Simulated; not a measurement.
# Au: structure types compared, part 2 of 4

Aim: relax 2 candidate structures of Au by the same steps and rank them by energy.

DFT PBEsol, scalar-relativistic, plane waves, PAW.

### Step 6. Rough relaxation on the coarse mesh (candidate B)

Input file input.yaml:

```yaml
crystal:
  lattice:
    - [3.2130423376, 0.0, 0.0]
    - [-1.6065211688, 2.7825762878, 0.0]
    - [0.0, 0.0, 8.7509689683]
  atoms:
    - { symbol: Au, position: [0.0, 0.0, 0.25] }
    - { symbol: Au, position: [0.0, 0.0, 0.75] }
    - { symbol: Au, position: [0.3333333333, 0.6666666667, 0.75] }
    - { symbol: Au, position: [0.6666666667, 0.3333333333, 0.25] }
basis:
  ecutwfc: 420
kpoints:
  mp_grid: { grid: [6, 6, 2] }
hamiltonian:
  xc: pbesol
scf:
  occupations: { method: gaussian, width: 0.1 }
  lower_state_search: "off"
output:
  forces: true
  stress: true
  eigenvalues: true
relax:
  adjacent_minimum: "off"
  f_tol: 0.04
  max_steps: 70
  cell: { stress_tol: 0.4 }
```

Standard output:

```text
Warning: RAYON_NUM_THREADS=1 ignored (pool sized by the plan → 1); use --threads N
Engine: dft, aarch64-unknown-linux-gnu
Pseudopotentials: kind: paw
Pseudopotential: Au, paw, valence charge 19, recommended cutoff 420 eV (normal), Au.paw
Functional definition: PBEsol
  exchange = pbesol_x
  correlation = pbesol_c
Crystal: 4 atoms, lattice volume = 78.238 Å³
Basis set: ecut = 420 eV, 1589 PW (Γ), exchange–correlation on 48×48×120 points (8 copies of the dense FFT grid, shifted against one another)
Bands: 46, of which v1, the nominal top of the filled ones, is band 38 counted from 1 (37 counted from 0)
Symmetry: 24 space group operations
Space group: P63/mmc (ITA 194), of the structure as read, at distance tolerance 4.3e-5 Å
k-points: 14 of 72
Non-local potential: Au, projectors of the file, l = 0: 3, l = 1: 2, l = 2: 2, l = 3: 1
PAW form: soft (Blöchl's): semilocal exchange-correlation on the pseudo side does not see the compensation charge
PAW frozen core: Au, regenerated for the run's functional, and the local potential with it (the file was generated under x = pbe(κ = 0.804, μ = 0.2195149727645171), c = pbe(β = 0.06672455060314922))
PAW one-centre angular grid: Au, 590 points (default); XC on 64 Gauss nodes
Initial density: superposition of atomic densities (neutral atoms: chi_scale 0, normalization atom), corrected by the library's trained network
Initial wavefunctions: pseudopotential atomic-orbital guess
Functional: x = pbesol(κ = 0.804, μ = 0.12345679012345678), c = pbesol(β = 0.046)
SCF iter   1: F=—  HF=-51971.422585 eV  |F-HF|=—  |Δ(HF+E_count)|=         —  Δρ=1.91e-2  dr2=1.41e-1  ethr=1.77e-3  ⟨swp⟩=8.0  Hψ=2990  notcnv=0  defer=7
preconditioner: auto → LDOS  [metal: Δε(μ)=0.052 eV  Ē_g=13.824 eV  σ=0.100 eV  W_gap=0.27  n_scr=36 (ndim 8)  ℏωp=27.8 eV  f_vac=0.263  D(μ)=2.92/eV (n_scr^D=24)  β→1.0]
SCF iter   2: F=—  HF=-51971.417859 eV  |F-HF|=—  |Δ(HF+E_count)|=   4.73e-3  Δρ=7.44e-3  dr2=2.67e-2  ethr=1.86e-4  ⟨swp⟩=2.0  Hψ=1270  notcnv=0  defer=36
SCF iter   3: F=—  HF=-51971.410654 eV  |F-HF|=—  |Δ(HF+E_count)|=   7.21e-3  Δρ=2.75e-3  dr2=4.27e-3  ethr=3.51e-5  ⟨swp⟩=2.0  Hψ=1116  notcnv=0  defer=36
SCF iter   4: F=—  HF=-51971.409956 eV  |F-HF|=—  |Δ(HF+E_count)|=   6.98e-4  Δρ=9.39e-4  dr2=3.72e-4  ethr=5.62e-6  ⟨swp⟩=2.1  Hψ=829  notcnv=0  defer=36
SCF iter   5: F=—  HF=-51971.409866 eV  |F-HF|=—  |Δ(HF+E_count)|=   8.96e-5  Δρ=1.64e-4  dr2=1.38e-5  ethr=4.90e-7  ⟨swp⟩=2.3  Hψ=962  notcnv=0  defer=36
SCF iter   6: F=—  HF=-51971.409849 eV  |F-HF|=—  |Δ(HF+E_count)|=   1.67e-5  Δρ=1.96e-5  dr2=8.49e-8  ethr=1.32e-10  ⟨swp⟩=10.6  Hψ=3830  notcnv=0
SCF iter   7: F=-51971.409849 eV  HF=-51971.409849 eV  |F-HF|=8.95e-10  |Δ(HF+E_count)|=   3.83e-8  Δρ=3.11e-6  dr2=3.01e-9  ethr=1.12e-10  ⟨swp⟩=2.4  Hψ=2247  notcnv=0
SCF 1 converged in 7 iterations: F = -51971.409849 eV  dr2 = 3.01e-9
relax step   1: F+E_penalty+E_count = -51971.40984947 eV  Δ(F+E_penalty+E_count) = +0.000e0 eV  max|allowed force component| = 4.441e-16 eV/Å  Δτ_max = 0.0000 Å  P = +342.108 GPa  Ω = 78.238 Å³  (7 SCF iters, dr2 threshold 1.00e-7 eV, accepted)
Crystal: 4 atoms, lattice volume = 86.154 Å³
Basis set: ecut = 420 eV, 1709 PW (Γ), exchange–correlation on 48×48×120 points (8 copies of the dense FFT grid, shifted against one another)
Initial density: handed on by an earlier stage of this run
Initial wavefunctions: those handed on with the density
iter 1 solved again at ethr=2.32e-4 eV; its pass at ethr=3.10e-3 eV (dr2=1.76e-1 eV) is discarded
SCF iter   1: F=—  HF=-51991.786142 eV  |F-HF|=—  |Δ(HF+E_count)|=         —  Δρ=1.87e-2  dr2=1.71e-1  ethr=2.32e-4  ⟨swp⟩=1.6  Hψ=3306  notcnv=0
preconditioner: auto → LDOS  [metal: Δε(μ)=0.036 eV  Ē_g=12.504 eV  σ=0.100 eV  W_gap=0.20  n_scr=36 (ndim 8)  ℏωp=26.5 eV  f_vac=0.268  D(μ)=2.09/eV (n_scr^D=4)  β→1.0]
SCF iter   2: F=—  HF=-51991.779614 eV  |F-HF|=—  |Δ(HF+E_count)|=   6.53e-3  Δρ=1.16e-2  dr2=9.29e-2  ethr=2.24e-4  ⟨swp⟩=2.0  Hψ=1288  notcnv=0
SCF iter   3: F=—  HF=-51991.746708 eV  |F-HF|=—  |Δ(HF+E_count)|=   3.29e-2  Δρ=1.63e-3  dr2=1.89e-3  ethr=1.22e-4  ⟨swp⟩=2.6  Hψ=1266  notcnv=0  defer=27
SCF iter   4: F=—  HF=-51991.746521 eV  |F-HF|=—  |Δ(HF+E_count)|=   1.87e-4  Δρ=3.06e-4  dr2=7.06e-5  ethr=2.49e-6  ⟨swp⟩=2.4  Hψ=1150  notcnv=0  defer=27
SCF iter   5: F=—  HF=-51991.746493 eV  |F-HF|=—  |Δ(HF+E_count)|=   2.83e-5  Δρ=7.47e-5  dr2=3.93e-6  ethr=9.30e-8  ⟨swp⟩=2.6  Hψ=1109  notcnv=0  defer=27
SCF iter   6: F=-51991.746492 eV  HF=-51991.746492 eV  |F-HF|=3.68e-9  |Δ(HF+E_count)|=   1.03e-6  Δρ=1.11e-5  dr2=1.07e-7  ethr=5.26e-10  ⟨swp⟩=9.6  Hψ=2985  notcnv=0
SCF 2 converged in 6 iterations: F = -51991.746492 eV  dr2 = 1.07e-7
relax step   2: F+E_penalty+E_count = -51991.74649173 eV  Δ(F+E_penalty+E_count) = -2.034e1 eV  max|allowed force component| = 1.055e-15 eV/Å  Δτ_max = 0.0000 Å  P = +214.312 GPa  Ω = 86.154 Å³  energy of the carried Pulay correction = -1.468e-2 eV  (6 SCF iters, dr2 threshold 4.00e-7 eV, accepted)
Crystal: 4 atoms, lattice volume = 94.288 Å³
Basis set: ecut = 420 eV, 1823 PW (Γ), exchange–correlation on 48×48×120 points (8 copies of the dense FFT grid, shifted against one another)
iter 1 solved again at ethr=1.05e-4 eV; its pass at ethr=3.10e-3 eV (dr2=7.99e-2 eV) is discarded
SCF iter   1: F=—  HF=-52004.887936 eV  |F-HF|=—  |Δ(HF+E_count)|=         —  Δρ=1.28e-2  dr2=7.79e-2  ethr=1.05e-4  ⟨swp⟩=1.4  Hψ=3383  notcnv=0
preconditioner: auto → LDOS  [insulator: Δε(μ)=0.224 eV  Ē_g=11.539 eV  σ=0.100 eV  W_gap=0.57  n_scr=36 (ndim 8)  ℏωp=25.4 eV  f_vac=0.272  D(μ)=0.47/eV (n_scr^D=2)  ε∞_Penn≈5.8  β→1.0]
SCF iter   2: F=—  HF=-52004.884247 eV  |F-HF|=—  |Δ(HF+E_count)|=   3.69e-3  Δρ=8.04e-3  dr2=4.96e-2  ethr=1.02e-4  ⟨swp⟩=2.0  Hψ=1288  notcnv=0
SCF iter   3: F=—  HF=-52004.866889 eV  |F-HF|=—  |Δ(HF+E_count)|=   1.74e-2  Δρ=2.21e-3  dr2=4.62e-3  ethr=6.52e-5  ⟨swp⟩=2.0  Hψ=1239  notcnv=0
SCF iter   4: F=—  HF=-52004.865744 eV  |F-HF|=—  |Δ(HF+E_count)|=   1.15e-3  Δρ=4.75e-4  dr2=1.92e-4  ethr=6.08e-6  ⟨swp⟩=2.1  Hψ=955  notcnv=0
SCF iter   5: F=—  HF=-52004.865737 eV  |F-HF|=—  |Δ(HF+E_count)|=   6.21e-6  Δρ=1.56e-4  dr2=2.42e-5  ethr=2.53e-7  ⟨swp⟩=2.1  Hψ=944  notcnv=0
SCF iter   6: F=-52004.865732 eV  HF=-52004.865731 eV  |F-HF|=2.49e-7  |Δ(HF+E_count)|=   6.09e-6  Δρ=1.47e-5  dr2=1.53e-7  ethr=5.26e-10  ⟨swp⟩=6.4  Hψ=3341  notcnv=0
SCF 3 converged in 6 iterations: F = -52004.865732 eV  dr2 = 1.53e-7
relax step   3: F+E_penalty+E_count = -52004.86573165 eV  Δ(F+E_penalty+E_count) = -1.312e1 eV  max|allowed force component| = 1.092e-15 eV/Å  Δτ_max = 0.0000 Å  P = +133.399 GPa  Ω = 94.288 Å³  energy of the carried Pulay correction = -2.861e-2 eV  (6 SCF iters, dr2 threshold 4.00e-7 eV, accepted)
[... from here on, the SCF cycles and remarks between the steps are left out ...]
relax step   4: F+E_penalty+E_count = -52013.22833356 eV  Δ(F+E_penalty+E_count) = -8.363e0 eV  max|allowed force component| = 7.401e-16 eV/Å  Δτ_max = 0.0000 Å  P = +78.857 GPa  Ω = 102.777 Å³  energy of the carried Pulay correction = -4.206e-2 eV  (6 SCF iters, dr2 threshold 4.00e-7 eV, accepted)
relax step   5: F+E_penalty+E_count = -52018.30174918 eV  Δ(F+E_penalty+E_count) = -5.073e0 eV  max|allowed force component| = 6.291e-16 eV/Å  Δτ_max = 0.0000 Å  P = +41.449 GPa  Ω = 110.931 Å³  energy of the carried Pulay correction = -5.472e-2 eV  (6 SCF iters, dr2 threshold 4.00e-7 eV, accepted)
relax step   6: F+E_penalty+E_count = -52020.75737390 eV  Δ(F+E_penalty+E_count) = -2.456e0 eV  max|allowed force component| = 3.053e-16 eV/Å  Δτ_max = 0.0000 Å  P = +14.877 GPa  Ω = 118.770 Å³  energy of the carried Pulay correction = -6.649e-2 eV  (6 SCF iters, dr2 threshold 4.00e-7 eV, accepted)
relax step   7: F+E_penalty+E_count = -52021.36086497 eV  Δ(F+E_penalty+E_count) = -6.035e-1 eV  max|allowed force component| = 3.146e-16 eV/Å  Δτ_max = 0.0000 Å  P = +2.305 GPa  Ω = 118.265 Å³  energy of the carried Pulay correction = -6.971e-2 eV  (6 SCF iters, dr2 threshold 4.00e-7 eV, accepted)
relax step   8: F+E_penalty+E_count = -52021.53621939 eV  Δ(F+E_penalty+E_count) = -1.754e-1 eV  max|allowed force component| = 1.480e-16 eV/Å  Δτ_max = 0.0000 Å  P = -1.001 GPa  Ω = 113.603 Å³  energy of the carried Pulay correction = -6.721e-2 eV  (6 SCF iters, dr2 threshold 4.00e-7 eV, accepted)
relax step   9: F+E_penalty+E_count = -52021.70069245 eV  Δ(F+E_penalty+E_count) = -1.645e-1 eV  max|allowed force component| = 2.498e-16 eV/Å  Δτ_max = 0.0000 Å  P = -1.770 GPa  Ω = 107.752 Å³  energy of the carried Pulay correction = -6.264e-2 eV  (6 SCF iters, dr2 threshold 4.00e-7 eV, accepted)
relax step  10: F+E_penalty+E_count = -52021.87143451 eV  Δ(F+E_penalty+E_count) = -1.707e-1 eV  max|allowed force component| = 1.388e-16 eV/Å  Δτ_max = 0.0000 Å  P = -1.755 GPa  Ω = 101.638 Å³  energy of the carried Pulay correction = -5.716e-2 eV  (6 SCF iters, dr2 threshold 4.00e-7 eV, accepted)
relax step  11: F+E_penalty+E_count = -52022.03410185 eV  Δ(F+E_penalty+E_count) = -1.627e-1 eV  max|allowed force component| = 3.238e-16 eV/Å  Δτ_max = 0.0000 Å  P = -0.525 GPa  Ω = 95.431 Å³  energy of the carried Pulay correction = -5.088e-2 eV  (6 SCF iters, dr2 threshold 4.00e-7 eV, accepted)
relax step  12: F+E_penalty+E_count = -52022.24132219 eV  Δ(F+E_penalty+E_count) = -2.072e-1 eV  max|allowed force component| = 4.348e-16 eV/Å  Δτ_max = 0.0000 Å  P = +0.502 GPa  Ω = 89.343 Å³  energy of the carried Pulay correction = -4.424e-2 eV  (6 SCF iters, dr2 threshold 4.00e-7 eV, accepted)
relax step  13: F+E_penalty+E_count = -52022.58227736 eV  Δ(F+E_penalty+E_count) = -3.410e-1 eV  max|allowed force component| = 2.961e-16 eV/Å  Δτ_max = 0.0000 Å  P = +0.274 GPa  Ω = 83.465 Å³  energy of the carried Pulay correction = -3.720e-2 eV  (7 SCF iters, dr2 threshold 4.00e-7 eV, accepted)
relax step  14: F+E_penalty+E_count = -52022.89195020 eV  Δ(F+E_penalty+E_count) = -3.097e-1 eV  max|allowed force component| = 3.053e-16 eV/Å  Δτ_max = 0.0000 Å  P = +4.801 GPa  Ω = 77.660 Å³  energy of the carried Pulay correction = -2.957e-2 eV  (6 SCF iters, dr2 threshold 4.00e-7 eV, accepted)
relax step  15: F+E_penalty+E_count = -52022.75663513 eV  Δ(F+E_penalty+E_count) = +1.353e-1 eV  max|allowed force component| = 1.388e-16 eV/Å  Δτ_max = 0.0000 Å  P = -13.725 GPa  Ω = 81.386 Å³  energy of the carried Pulay correction = -3.697e-2 eV  (6 SCF iters, dr2 threshold 4.00e-7 eV, rejected (line search))
relax step  16: F+E_penalty+E_count = -52022.90607729 eV  Δ(F+E_penalty+E_count) = -1.413e-2 eV  max|allowed force component| = 1.527e-16 eV/Å  Δτ_max = 0.0000 Å  P = +0.240 GPa  Ω = 78.660 Å³  energy of the carried Pulay correction = -3.149e-2 eV  (7 SCF iters, accepted)
relax step  17: F+E_penalty+E_count = -52022.90609687 eV  Δ(F+E_penalty+E_count) = -1.958e-5 eV  max|allowed force component| = 4.117e-16 eV/Å  Δτ_max = 0.0000 Å  P = +0.004 GPa  Ω = 78.679 Å³  energy of the carried Pulay correction = -3.155e-2 eV  (3 SCF iters, dr2 threshold 4.00e-7 eV, accepted)
relax step  18: F+E_penalty+E_count = -52024.62064432 eV  Δ(F+E_penalty+E_count) = -1.715e0 eV  max|allowed force component| = 3.007e-16 eV/Å  Δτ_max = 0.0000 Å  P = +25.120 GPa  Ω = 78.679 Å³  stress off target by 3.75e1 GPa  SCF on the basis re-selected at this cell (its energy is not comparable with the rows above)  (7 SCF iters)
relax step  19: F+E_penalty+E_count = -52025.41814339 eV  Δ(F+E_penalty+E_count) = -7.975e-1 eV  max|allowed force component| = 2.220e-16 eV/Å  Δτ_max = 0.0000 Å  P = +13.839 GPa  Ω = 82.426 Å³  energy of the carried Pulay correction = -1.455e-3 eV  (6 SCF iters, dr2 threshold 4.00e-7 eV, accepted)
relax step  20: F+E_penalty+E_count = -52025.83101328 eV  Δ(F+E_penalty+E_count) = -4.129e-1 eV  max|allowed force component| = 3.007e-16 eV/Å  Δτ_max = 0.0000 Å  P = +3.414 GPa  Ω = 88.165 Å³  energy of the carried Pulay correction = -4.511e-3 eV  (6 SCF iters, dr2 threshold 4.00e-7 eV, accepted)
relax step  21: F+E_penalty+E_count = -52025.87745626 eV  Δ(F+E_penalty+E_count) = -4.644e-2 eV  max|allowed force component| = 2.244e-16 eV/Å  Δτ_max = 0.0000 Å  P = +0.900 GPa  Ω = 90.131 Å³  energy of the carried Pulay correction = -5.851e-3 eV  (6 SCF iters, dr2 threshold 4.00e-7 eV, accepted)
relax step  22: F+E_penalty+E_count = -52025.88194194 eV  Δ(F+E_penalty+E_count) = -4.486e-3 eV  max|allowed force component| = 1.133e-16 eV/Å  Δτ_max = 0.0000 Å  P = -0.007 GPa  Ω = 90.905 Å³  energy of the carried Pulay correction = -6.402e-3 eV  (5 SCF iters, dr2 threshold 4.00e-7 eV, accepted)
Basis set: ecut = 420 eV, 1823 PW (Γ), exchange–correlation on 64×64×72 points (8 copies of the dense FFT grid, shifted against one another)
iter 1 solved again at ethr=3.58e-7 eV; its pass at ethr=3.10e-3 eV (dr2=2.72e-4 eV) is discarded
SCF iter   1: F=—  HF=-52025.866426 eV  |F-HF|=—  |Δ(HF+E_count)|=         —  Δρ=2.32e-3  dr2=1.56e-4  ethr=3.58e-7  ⟨swp⟩=3.0  Hψ=3826  notcnv=0
preconditioner: auto → LDOS  [metal: Δε(μ)=0.110 eV  Ē_g=9.197 eV  σ=0.100 eV  W_gap=0.47  n_scr=22 (ndim 8)  ℏωp=25.8 eV  f_vac=0.045  D(μ)=2.27/eV (n_scr^D=20)  β→1.0]
SCF iter   2: F=—  HF=-52025.885861 eV  |F-HF|=—  |Δ(HF+E_count)|=   1.94e-2  Δρ=2.09e-4  dr2=5.87e-5  ethr=2.05e-7  ⟨swp⟩=2.2  Hψ=965  notcnv=0
SCF iter   3: F=—  HF=-52025.885853 eV  |F-HF|=—  |Δ(HF+E_count)|=   7.86e-6  Δρ=1.19e-4  dr2=8.75e-6  ethr=7.73e-8  ⟨swp⟩=2.0  Hψ=951  notcnv=0
SCF iter   4: F=—  HF=-52025.885872 eV  |F-HF|=—  |Δ(HF+E_count)|=   1.88e-5  Δρ=3.50e-5  dr2=1.41e-6  ethr=1.15e-8  ⟨swp⟩=2.0  Hψ=1038  notcnv=0
SCF iter   5: F=—  HF=-52025.885869 eV  |F-HF|=—  |Δ(HF+E_count)|=   3.00e-6  Δρ=9.74e-6  dr2=1.28e-7  ethr=1.86e-9  ⟨swp⟩=2.1  Hψ=838  notcnv=0
SCF iter   6: F=-52025.885869 eV  HF=-52025.885869 eV  |F-HF|=1.33e-9  |Δ(HF+E_count)|=   6.45e-8  Δρ=1.43e-6  dr2=2.38e-9  ethr=3.37e-12  ⟨swp⟩=3.4  Hψ=2558  notcnv=0
SCF 23 converged in 6 iterations: F = -52025.885869 eV  dr2 = 2.38e-9
relax step  23: F+E_penalty+E_count = -52025.88586879 eV  Δ(F+E_penalty+E_count) = -3.927e-3 eV  max|allowed force component| = 1.503e-16 eV/Å  Δτ_max = 0.0000 Å  P = -0.017 GPa  Ω = 90.905 Å³  stress off target by 5.00e-2 GPa  SCF on the basis re-selected at this cell (its energy is not comparable with the rows above)  (6 SCF iters)
basis re-selected at this cell: Δ(F+E_penalty+E_count) = -3.927e-3 eV, ΔP = -0.010 GPa vs the last step (what re-selecting the basis moved, of the pressure what is left beyond the Pulay correction that the steps carried, after the strain that the cell walked since its last selection, with what the two solves' SCF thresholds leave and, on support functions, any second-order correction that the steps lacked; it is no measure of the basis error at this ecutwfc). The dense FFT grid was sized anew with the basis: this SCF ran on 32×32×36 points, the steps before it on 30×30×36, so part of this shift can come from that change (see relax.cell in the input reference). This SCF's stress stands 5.00e-2 GPa from its target on what of the cell is left free (relax.cell.stress_tol is 4.00e-1 GPa) and its largest allowed force component is 1.50e-16 eV/Å (relax.f_tol is 4.00e-2 eV/Å): within both
SCF converged after 6 iterations
Free energy (F): -52025.885869 eV
Harris-Foulkes:  -52025.885869 eV  (|F-HF|=1.33e-9)
Internal energy: -52025.874511 eV  (E = F + TS)
E sigma→0 (E₀):  -52025.880190 eV
Entropy (-TS):   -0.011358 eV (-2.840 meV/atom)
Fermi energy:    13.732655 eV
--- Per-component energies (eV) ---
  E_band       = -1311.427131
  E_kinetic    = 2419.523351
  E_local      = -9367.671317  (includes V_loc(G=0)·N_el)
  E_nonlocal   = 310.175069
  E_hartree    = 3939.150338
  E_xc         = -903.106715
  E_vxc        = -1093.982658  (∫ρ·V_xc dr)
  E_paw        = -38264.216476  (= ΣΔE_a)
  E_vpaw       = -1457.781341  (= ΣTr[D̂ρ^β])
  E_aug_tail   = 0.005564  (compensation charges beyond the density's cutoff)
  E_ewald      = -10160.972243
  E_core_change = 1.237916  (= ΣΔE_core)
  E_smearing   = -0.011358  (= −TS)
  E_closure    = -0.000000  (closes the sum)
  Σ components = -52025.885869   (vs F -52025.885869, Δ=0.00e0)
--- Forces (eV/Å), atoms counted from 1 ---
  atom   1  Au     0.00000000     0.00000000     0.00000000
  atom   2  Au     0.00000000    -0.00000000     0.00000000
  atom   3  Au    -0.00000000     0.00000000     0.00000000
  atom   4  Au    -0.00000000    -0.00000000     0.00000000
  max |Σ_I F_I| component: 2.78e-17 eV/Å
--- Stress (GPa, compression-positive) ---
       -0.000433       0.000000       0.000000
        0.000000      -0.000433       0.000000
        0.000000       0.000000      -0.050010
  P = ⅓ Tr σ = -0.0170 GPa (-0.170 kbar)
--- Band table (eV; the first three rows and the last of 14) ---
  k-point 0: bands = ["-91.6904", "-91.6639", "-90.8875", "-90.8873", "-43.4145", "-43.0710", "-43.0710", "-43.0263", "-43.0263", "-42.9415", "-42.3639", "-42.3639", "-42.3613", "-42.3613", "-42.1494", "-42.1428", "5.7971", "7.1451", "8.2132", "8.2132", "8.2715", "9.3045", "9.3045", "9.6638", "9.6638", "10.2426", "10.2426", "10.2735", "10.2735", "10.3582", "10.3582", "10.9799", "11.5557", "11.5557", "11.7408", "11.7408", "12.1684", "13.9129", "15.8442", "18.9667", "18.9667", "19.3489", "20.8431", "20.8431", "21.0520", "23.0276"]
  k-point 1: bands = ["-91.6771", "-91.6771", "-90.8874", "-90.8874", "-43.1808", "-43.1808", "-43.0487", "-43.0487", "-43.0487", "-43.0487", "-42.3626", "-42.3626", "-42.3626", "-42.3626", "-42.1461", "-42.1461", "7.3951", "7.3951", "9.0842", "9.0842", "9.0975", "9.0975", "9.0975", "9.0975", "9.5406", "9.5406", "9.5406", "9.5406", "10.4960", "10.4960", "10.4960", "10.4960", "11.2571", "11.2571", "11.3483", "11.3483", "11.3483", "11.3483", "20.0912", "20.0912", "20.5303", "20.5303", "20.5766", "20.5766", "20.5766", "20.5766"]
  k-point 2: bands = ["-91.6903", "-91.6638", "-90.8875", "-90.8874", "-43.4144", "-43.0723", "-43.0673", "-43.0276", "-43.0226", "-42.9414", "-42.3678", "-42.3652", "-42.3627", "-42.3597", "-42.1491", "-42.1433", "5.9948", "7.2546", "8.1311", "8.1794", "8.3806", "8.9526", "8.9969", "9.4471", "9.4676", "10.1882", "10.3650", "10.4406", "10.5446", "10.5541", "10.9084", "11.0171", "11.2886", "11.4155", "11.7572", "11.8703", "12.2868", "14.7060", "15.6158", "16.5658", "17.6751", "19.4228", "21.5221", "21.7507", "22.2643", "22.6325"]
  k-point 13: bands = ["-91.6769", "-91.6769", "-90.8876", "-90.8876", "-43.1803", "-43.1803", "-43.0569", "-43.0569", "-43.0293", "-43.0293", "-42.3830", "-42.3830", "-42.3540", "-42.3540", "-42.1467", "-42.1467", "8.2463", "8.2463", "8.4080", "8.4080", "8.8231", "8.8231", "9.1263", "9.1263", "9.1678", "9.1678", "9.5089", "9.5089", "10.7210", "10.7210", "11.2434", "11.2434", "11.5704", "11.5704", "12.6275", "12.6275", "12.9950", "12.9950", "13.3880", "13.3880", "14.7983", "14.7983", "23.9109", "23.9109", "25.0847", "25.0847"]
--- Relaxed structure (21 steps of the walk, 20 accepted, 2 SCFs on fresh bases) ---
  F+E_penalty+E_count = -52025.88586879 eV   max|allowed force component| = 1.503e-16 eV/Å   (the final SCF, on the basis selected at the relaxed cell)
  cell:  # Å, volume = 90.9053 Å³
    - [4.544026199191031, 1.1333489608316857e-33, 0.0]
    - [-2.2720130995955157, 3.935242123961481, 0.0]
    - [0.0, 0.0, 5.083665089623485]
  atoms:
    - { symbol: Au, position: [3.606996060900767e-33, 7.446263525360767e-33, 0.25] }
    - { symbol: Au, position: [-5.325428773898244e-33, -7.261693089410697e-33, 0.75] }
    - { symbol: Au, position: [0.33333333333333337, 0.6666666666666669, 0.75] }
    - { symbol: Au, position: [0.6666666666666667, 0.33333333333333337, 0.25] }
```

Wall time 54 s (1 thread of an Arm CPU, shared host); peak memory 0.36 GiB.

The steps of the relaxation:

```csv
step,E - E(step 1) (eV/cell),largest force component (eV/Å),pressure (GPa),volume (Å³)
1,0.0000,0.0000,342.11,78.24
2,-20.3366,0.0000,214.31,86.15
3,-33.4559,0.0000,133.40,94.29
4,-41.8185,0.0000,78.86,102.78
5,-46.8919,0.0000,41.45,110.93
6,-49.3475,0.0000,14.88,118.77
7,-49.9510,0.0000,2.30,118.27
8,-50.1264,0.0000,-1.00,113.60
9,-50.2908,0.0000,-1.77,107.75
10,-50.4616,0.0000,-1.76,101.64
11,-50.6243,0.0000,-0.52,95.43
12,-50.8315,0.0000,0.50,89.34
13,-51.1724,0.0000,0.27,83.46
14,-51.4821,0.0000,4.80,77.66
15,-51.3468,0.0000,-13.72,81.39
16,-51.4962,0.0000,0.24,78.66
17,-51.4962,0.0000,0.00,78.68
18,-53.2108,0.0000,25.12,78.68
19,-54.0083,0.0000,13.84,82.43
20,-54.4212,0.0000,3.41,88.17
21,-54.4676,0.0000,0.90,90.13
22,-54.4721,0.0000,-0.01,90.91
23,-54.4760,0.0000,-0.02,90.91
```

Step 1 is the start. Steps 18, 23 each repeat the geometry before them on a plane-wave basis chosen anew, so the energy can jump there without any move. The walk judges its steps with a correction for the finite basis (Pulay term) that this column leaves out, so accepted steps can climb here and lower ones be refused.

|  | before | after | change |
| --- | --- | --- | --- |
| a (Å) | 3.213 | 4.544 | +41.4 % |
| b (Å) | 3.213 | 4.544 | +41.4 % |
| c (Å) | 8.751 | 5.084 | -41.9 % |
| volume (Å³/atom) | 19.56 | 22.73 | +16.2 % |
| shortest distance (Å) | 1.855 | 2.542 | +37.0 % |
| space group (0.01 Å) | P6_3/mmc | P6_3/mmc | same |

Forces and stress were held to the start's 24 operations: a distortion of lower symmetry was not tested.

[end of part 2 of 4]
